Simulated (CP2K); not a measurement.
**PM6 run of GaNH3F (SMILES [NH2][GaH][F])**

Aim: the vertical singlet–triplet gap of GaNH3F at PM6, from 2 runs. 

The calculation is run with CP2K 2026.2.

5 further runs of the same task are left out: 1 that didn't finish, 4 set aside as unsound or not needed.

## (1) Starting point

GaNH3F: 6 atoms, total charge 0, spin state singlet. SMILES: `[NH2][GaH][F]`. Geometry: a GFN2-xTB relaxation, a rough one for these elements and not checked as a minimum.

Bond lengths: N1–Ga2 1.821 Å, Ga2–F3 1.739 Å, N1–H4 1.012 Å, N1–H5 1.016 Å, Ga2–H6 1.519 Å. Angles: N1–Ga2–F3 113.9°, N1–Ga2–H6 131.7°, F3–Ga2–H6 114.2°, Ga2–N1–H4 124.3°, Ga2–N1–H5 116.8°, H4–N1–H5 109.3°.

## (2) Energy and gradient at PM6

molecule.inp reads:

```
&GLOBAL
  PROJECT molecule
  RUN_TYPE ENERGY_FORCE
  PRINT_LEVEL MEDIUM
&END GLOBAL
&FORCE_EVAL
  METHOD Quickstep
  &DFT
    # Quickstep
    &QS
      METHOD PM6
      EPS_DEFAULT 1.0E-10
      &SE
        &COULOMB
          CUTOFF [angstrom] 50
          RC_RANGE [angstrom] 0
        &END COULOMB
        &EXCHANGE
          CUTOFF [angstrom] 50
          RC_RANGE [angstrom] 0
        &END EXCHANGE
      &END SE
    &END QS
    # cluster boundary conditions
    &POISSON
      PERIODIC NONE
      POISSON_SOLVER ANALYTIC
    &END POISSON
    &SCF
      SCF_GUESS ATOMIC
      EPS_SCF 1.0E-06
      MAX_SCF 30
      &OT
        MINIMIZER DIIS
        PRECONDITIONER FULL_SINGLE_INVERSE
      &END OT
      &OUTER_SCF
        EPS_SCF 1.0E-06
        MAX_SCF 5
      &END OUTER_SCF
    &END SCF
    &PRINT
      &MOMENTS
        PERIODIC F
        REFERENCE COM
        MAX_MOMENT 1
      &END MOMENTS
      &MO_CUBES
        NLUMO 1
        NHOMO -1
        WRITE_CUBE F
      &END MO_CUBES
      &HIRSHFELD OFF
      &END HIRSHFELD
    &END PRINT
  &END DFT
  # atoms, cell and kinds
  &SUBSYS
    # box in angstrom
    &CELL
      ABC 12.2 12.8 13.5
      PERIODIC NONE
    &END CELL
    &COORD
      N      5.333370     6.887545     5.835580
      Ga     6.434420     6.561845     7.248570
      F      7.180450     4.991575     7.212950
      H      5.019550     7.808425     5.558630
      H      5.468700     6.314955     5.007510
      H      6.750480     7.374325     8.492490
    &END COORD
  &END SUBSYS
  # extra output
  &PRINT
    &FORCES ON
    &END FORCES
  &END PRINT
&END FORCE_EVAL
```

Started as:

```sh
$ OMP_NUM_THREADS=1 cp2k.psmp molecule.inp > molecule.out
```

Output:

```text
CP2K| version string:                                       CP2K version 2026.2
[...]
 GLOBAL| Method name                                                        CP2K
[...]
 GLOBAL| Run type                                                   ENERGY_FORCE
[...]
                             - Atoms:                                          6
[...]
                             - Spherical basis functions:                     15
[...]
 Number of electrons:                                                         18
[...]
     1 OT DIIS     0.80E-01    0.0     0.40728098       -25.0605739079 -2.51E+01
[...]
     3 OT DIIS     0.80E-01    0.0     0.00000079       -27.6288465813 -7.47E-11
  *** SCF run converged in     3 steps ***
  Core-core repulsion energy [eV]:                            698.42702742654944
  Core Hamiltonian energy [eV]:                             -1248.49043712229718
  Two-electron integral energy [eV]:                         -403.51148028578007
  Electronic energy [eV]:                                   -1450.24617726518727
  Total energy [eV]:                                         -751.81914983863783
  Atomic reference energy [eV]:                               749.36989308777243
  Heat of formation [kcal/mol]:                               -56.48120693092637
[...]
 SE_DIPOLE| Moment [Debye]          0.81354691      -3.14954748       1.03142755
 SE_DIPOLE| Derivative [a.u.]       0.00000000       0.00000000       0.00000000
 *** WARNING in qs_scf_post_se.F:140 :: Printing of MO cube files not ***
 *** implemented for Semi-Empirical method.                           ***
 ENERGY| Total FORCE_EVAL ( QS ) energy [hartree]            -27.628846581356729
 FORCES| Atomic forces [hartree/bohr]
 FORCES|   Atom     x               y               z               |f|
 FORCES|      1  5.54696571E-03 -6.83571291E-03 -6.67896634E-03   1.10500856E-02
 FORCES|      2  1.85674703E-03  2.84594061E-02  2.29409372E-02   3.66015287E-02
 FORCES|      3  3.42478218E-03 -1.37242623E-02 -4.93631715E-03   1.49817134E-02
 FORCES|      4  1.27463752E-03  6.85920351E-04  4.33107904E-03   4.56655595E-03
 FORCES|      5 -5.50925718E-03 -3.24741028E-04 -1.11990283E-03   5.63130125E-03
 FORCES|      6 -6.59387527E-03 -8.26061021E-03 -1.45368299E-02   1.79732105E-02
 FORCES| Sum    -4.64905892E-16 -2.77555756E-17  1.11022302E-16
 FORCES| Total atomic force                                       4.78783679E-16
[...]
```

Wall time 1 s (1 thread of AMD EPYC 9R45 (Zen 5), shared host); peak memory 0.19 GiB.

## (3) The triplet at the same level

qs.inp reads:

```
&GLOBAL
    PROJECT qs
    RUN_TYPE ENERGY_FORCE
    PRINT_LEVEL MEDIUM
&END

&FORCE_EVAL
    METHOD Quickstep
    &DFT
        CHARGE 0
        MULTIPLICITY 3
        UNRESTRICTED_KOHN_SHAM T
        &QS
            METHOD PM6
            EPS_DEFAULT 1.0E-10
            &SE
                &COULOMB
                    CUTOFF [angstrom] 50
                    RC_RANGE [angstrom] 0
                &END
                &EXCHANGE
                    CUTOFF [angstrom] 50
                    RC_RANGE [angstrom] 0
                &END
            &END
        &END
        &POISSON
            PERIODIC NONE
            POISSON_SOLVER ANALYTIC
        &END
        &SCF
            SCF_GUESS ATOMIC
            EPS_SCF 1.0E-06
            MAX_SCF 100
            ADDED_MOS 8
            &DIAGONALIZATION
                ALGORITHM STANDARD
            &END
            &MIXING
                METHOD DIRECT_P_MIXING
                ALPHA 0.4
            &END
        &END
        &PRINT
            &MOMENTS
                PERIODIC F
                REFERENCE COM
                MAX_MOMENT 1
            &END
            &MO ON
                ENERGIES T
                OCCUPATION_NUMBERS T
                NDIGITS 6
                &EACH
                    QS_SCF 0
                &END
                ADD_LAST NUMERIC
            &END
            &HIRSHFELD OFF
            &END
        &END
    &END
    &SUBSYS
        &CELL
            ABC [angstrom] 12.2 12.8 13.5
            PERIODIC NONE
        &END
        &COORD
            N      5.333370     6.887545     5.835580
            Ga     6.434420     6.561845     7.248570
            F      7.180450     4.991575     7.212950
            H      5.019550     7.808425     5.558630
            H      5.468700     6.314955     5.007510
            H      6.750480     7.374325     8.492490
        &END
    &END
    &PRINT
        &FORCES ON
        &END
    &END
&END
```

Started as:

```sh
$ OMP_NUM_THREADS=1 cp2k.psmp -i qs.inp > qs.out 2>&1
```

Output:

```text
CP2K| version string:                                       CP2K version 2026.2
[...]
 GLOBAL| Method name                                                        CP2K
[...]
 GLOBAL| Run type                                                   ENERGY_FORCE
[...]
 *** WARNING in qs_environment.F:2191 :: More ADDED_MOs requested for beta ***
 *** spin than available.                                                  ***
 *** WARNING in qs_environment.F:2210 :: More added MOs requested than     ***
 *** available. The full set of unoccupied MOs will be used. Use           ***
 *** 'ADDED_MOS -1' to always use all available MOs and to get rid of this ***
[...]
                             - Atoms:                                          6
[...]
                             - Spherical basis functions:                     15
[...]
 Number of electrons:                                                         10
[...]
     1 P_Mix/Diag. 0.40E+00    0.0     0.54939410       -23.9377322424 -2.39E+01
[...]
    27 DIIS/Diag.  0.19E-06    0.0     0.00000082       -27.5164011519 -9.01E-12
  *** SCF run converged in    27 steps ***
  Core-core repulsion energy [eV]:                            698.42702742654944
  Core Hamiltonian energy [eV]:                             -1234.29895173626073
  Two-electron integral energy [eV]:                         -425.77485956864388
  Electronic energy [eV]:                                   -1447.18638152058247
  Total energy [eV]:                                         -748.75935409403314
  Atomic reference energy [eV]:                               749.36989308777243
  Heat of formation [kcal/mol]:                                14.07936478386977
[...]
 SE_DIPOLE| Moment [Debye]          3.02427410      -3.45709620       2.72891313
 SE_DIPOLE| Derivative [a.u.]       0.00000000       0.00000000       0.00000000
 ENERGY| Total FORCE_EVAL ( QS ) energy [hartree]            -27.516401151854303
 FORCES| Atomic forces [hartree/bohr]
 FORCES|   Atom     x               y               z               |f|
 FORCES|      1 -1.72401346E-02  2.79182673E-02 -8.03256833E-02   8.67690456E-02
 FORCES|      2  4.13125959E-02  5.28047411E-03  8.92258607E-02   9.84675998E-02
 FORCES|      3  1.11591769E-02 -2.20104468E-02  1.44153461E-03   2.47197293E-02
 FORCES|      4 -2.06990539E-02  2.84543297E-03 -2.85531020E-04   2.08956658E-02
 FORCES|      5 -1.55552935E-02 -8.85618644E-03 -6.50015376E-03   1.90434029E-02
 FORCES|      6  1.02270923E-03 -5.17754118E-03 -3.55602727E-03   6.36381936E-03
 FORCES| Sum     5.20417043E-16 -2.77555756E-16  1.94289029E-16
 FORCES| Total atomic force                                       6.20982547E-16
[...]
```

Run time: 0.86 s. Hardware: 1 thread of AMD EPYC 9R45 (Zen 5), shared host; peak memory 0.19 GiB.

## (4) Summary of results

Level: PM6.

| quantity | value |
| --- | --- |
| singlet: total energy | -27.62885 Eh |
| singlet: dipole moment | 3.41 D |
| singlet: heat of formation at this unrelaxed shape | -56.5 kcal/mol |
| singlet: largest force on an atom | 1.882 eV/Å |
| triplet: total energy | -27.51640 Eh |
| triplet: dipole moment | 5.34 D |
| triplet: HOMO energy (highest over α and β) | -6.99 eV |
| triplet: LUMO energy (lowest over α and β) | -2.24 eV |
| triplet: heat of formation at this unrelaxed shape | 14.1 kcal/mol |
| triplet: largest force on an atom | 5.063 eV/Å |
| vertical energy of the triplet above the singlet | 3.060 eV |

In words: At this shape the triplet lies 3.06 eV (295 kJ/mol) above the singlet. The largest force (singlet) is 1.88 eV/Å: the shape isn't a stationary point for this species at this level.
